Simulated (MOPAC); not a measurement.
**CHBr2Cl (chlorodibromomethane) at PM3**

Aim: the vertical ionisation energy of CHBr2Cl (chlorodibromomethane) at PM3, from 2 runs. 

The calculation is run with MOPAC 23.2.5.

6 further runs of the same task are left out: 6 set aside as unsound or not needed.

## Step 1: The system as given

The species is CHBr2Cl (5 atoms), meant as a singlet with charge 0. As SMILES, `ClC(Br)Br`. The shape was relaxed beforehand at PM3.

Bond lengths: Cl1–C2 1.669 Å, C2–Br3 1.904 Å, C2–Br4 1.904 Å, C2–H5 1.104 Å. Angles: Cl1–C2–Br3 107.6°, Cl1–C2–Br4 107.6°, Br3–C2–Br4 95.2°, Cl1–C2–H5 117.1°, Br3–C2–H5 113.5°, Br4–C2–H5 113.5°.

## Step 2: The harmonic vibrations at PM3

The input, job.mop:

```
PM3 FORCE CHARGE=0 THERMO(298,398,100) AUX(PRECISION=6) T=10M THREADS=1
job CHBr2Cl
ClC(Br)Br
Cl    -0.648111 1     0.323644 1     1.521741 1
C      0.134944 1     0.281526 1     0.048495 1
Br     1.044321 1    -1.386657 1    -0.071919 1
Br    -1.162495 1    -0.134326 1    -1.281111 1
H      0.768253 1     1.148137 1    -0.209854 1
```

Started as:

```sh
$ mopac job.mop
```

job.out:

```text
MOPAC v23.2.5
PM3 CALCULATION RESULTS
[...]
           Empirical Formula: C H Cl Br2  =     5 atoms
      MOLECULAR POINT GROUP   :   Cs
[...]
 DIPOLE           X         Y         Z       TOTAL
 POINT-CHG.    -0.757    -0.626    -0.765     1.245
 HYBRID         0.518    -0.164    -0.201     0.579
 SUM           -0.239    -0.790    -0.966     1.270
          GRADIENT NORM =   0.06424
[...]
          ZERO POINT ENERGY      11.428 KCAL/MOL
[...]
 FREQUENCY           166.44         Cl1 -- C 2         +19.3% ( 96.1%)      0.0%
[...]
 FREQUENCY           175.45         Cl1 -- Br4         +15.9% (111.0%)     15.1%
[...]
 FREQUENCY           749.37         Cl1 -- C 2         +29.8% ( 97.6%)     90.5%
[...]
 FREQUENCY          1084.34         C 2 -- H 5         +88.7% ( 99.6%)      0.0%
[...]
 FREQUENCY          1154.97         C 2 -- H 5         +92.8% ( 99.2%)      0.0%
[...]
 FREQUENCY          3051.77         C 2 -- H 5         +98.1% (100.0%)    100.0%
[...]
   TEMP. (K)   PARTITION FUNCTION   H.O.F.    ENTHALPY  HEAT CAPACITY ENTROPY
                                   KCAL/MOL   CAL/MOLE    CAL/K/MOL  CAL/K/MOL
 298.00  VIB.     0.5080D+01                  1307.9155     8.5161     7.6187
         ROT.     0.4354D+06                   888.2803     2.9808    28.7826
         INT.     0.2212D+07                  2196.1958    11.4969    36.4013
         TRA.     0.2906D+28                  1480.4672     4.9680    41.9028
         TOT.                        3.210    3676.6629    16.4649    78.3042
 298.00  VIB.     0.5080D+01                  1307.9155     8.5161     7.6187
         ROT.     0.4354D+06                   888.2803     2.9808    28.7826
[...]
           FORCE CONSTANT IN CARTESIAN COORDINATES (Millidynes/A)
    ATOM   CHEMICAL       X               Y               Z
   NUMBER   SYMBOL  FORCE CONSTANT  FORCE CONSTANT  FORCE CONSTANT
      1      Cl        3.376951        0.350647        0.359918
      2       C        4.115394        4.644380        5.167798
      3      Br        0.548387        3.505338        0.452167
      4      Br        0.549065        0.679056        3.277771
      5       H        1.627203        2.111730        2.840920
[...]
 * JOB ENDED NORMALLY *
[...]
```

Run time: 0.08 s. Hardware: 1 thread of Arm Neoverse N1, shared host.

## Step 3: The doublet cation: a single-point energy at PM3

The input, input.mop:

```
PM3 DISP CHARGE=1 1SCF DOUBLET UHF AUX(PRECISION=6) THREADS=1
CHBr2Cl, PM3

Cl    -0.648111 +1     0.323644 +1     1.521741 +1
C      0.134944 +1     0.281526 +1     0.048495 +1
Br     1.044321 +1    -1.386657 +1    -0.071919 +1
Br    -1.162495 +1    -0.134326 +1    -1.281111 +1
H      0.768253 +1     1.148137 +1    -0.209854 +1
```

Started as:

```sh
$ mopac input.mop
```

input.out:

```text
MOPAC v23.2.5
PM3 CALCULATION RESULTS
[...]
           Empirical Formula: C H Cl Br2  =     5 atoms
      MOLECULAR POINT GROUP   :   Cs
[...]
     SCF FIELD WAS ACHIEVED
[...]
                              SUM =        244.17303 KCAL/MOL = FINAL HEAT OF FORMATION
          TOTAL ENERGY            =      -1147.23572 EV
          ELECTRONIC ENERGY       =      -2588.24736 EV
          CORE-CORE REPULSION     =       1441.01163 EV
          COSMO AREA              =        121.68 SQUARE ANGSTROMS
          COSMO VOLUME            =        113.17 CUBIC ANGSTROMS
          IONIZATION POTENTIAL    =         15.288098 EV
          ALPHA SOMO LUMO (EV)    =        -15.307 -6.443
          BETA  SOMO LUMO (EV)    =        -15.288 -9.962
          NO. OF ALPHA ELECTRONS  =         13
          NO. OF BETA  ELECTRONS  =         12
          MOLECULAR WEIGHT        =        208.2799         POINT GROUP:  Cs
[...]
                             CARTESIAN COORDINATES
   1   Cl       -0.648111000     0.323644000     1.521741000
   2    C        0.134944000     0.281526000     0.048495000
   3   Br        1.044321000    -1.386657000    -0.071919000
   4   Br       -1.162495000    -0.134326000    -1.281111000
   5    H        0.768253000     1.148137000    -0.209854000
           Empirical Formula: C H Cl Br2  =     5 atoms
      MOLECULAR POINT GROUP   :   Cs
[...]
              NET ATOMIC CHARGES AND DIPOLE CONTRIBUTIONS
  ATOM NO.   TYPE          CHARGE      No. of ELECS.   s-Pop       p-Pop
    1         Cl           1.013988        5.9860     1.97781     4.00821
    2          C          -0.674975        4.6750     1.34098     3.33399
    3         Br           0.217323        6.7827     1.97584     4.80684
    4         Br           0.217381        6.7826     1.97583     4.80679
    5          H           0.226283        0.7737     0.77372
 DIPOLE           X         Y         Z       TOTAL
 POINT-CHG.    -2.190     2.757     6.854     7.706
 HYBRID         0.460     0.341    -0.485     0.751
 SUM           -1.731     3.099     6.369     7.291
[...]
                    (S**2)  =    0.751501
[...]
 * JOB ENDED NORMALLY *
[...]
```

It took 0.04 s on 1 thread of Arm Neoverse N1, shared host.

## Step 4: Results

At PM3:

| quantity | value |
| --- | --- |
| run 2, PM3: heat of formation | 3.2 kcal/mol |
| run 2, PM3: lowest harmonic wavenumber | 166 cm⁻¹ |
| run 2, PM3: highest harmonic wavenumber | 3052 cm⁻¹ |
| run 2, PM3: zero-point energy | 47.8 kJ/mol |
| doublet cation: total energy | -42.16014 Eh |
| doublet cation: HOMO energy (over α and β) | -15.29 eV |
| doublet cation: LUMO energy (over α and β) | -9.96 eV |
| doublet cation: heat of formation | 244.2 kcal/mol |
| doublet cation: ⟨S²⟩ | 0.752 |
| vertical ionisation energy (to the doublet cation) | 10.449 eV |

Removing an electron at fixed nuclei costs 10.45 eV (1008 kJ/mol). All 9 modes (run 2, PM3) are real, so the shape is a minimum at this level.
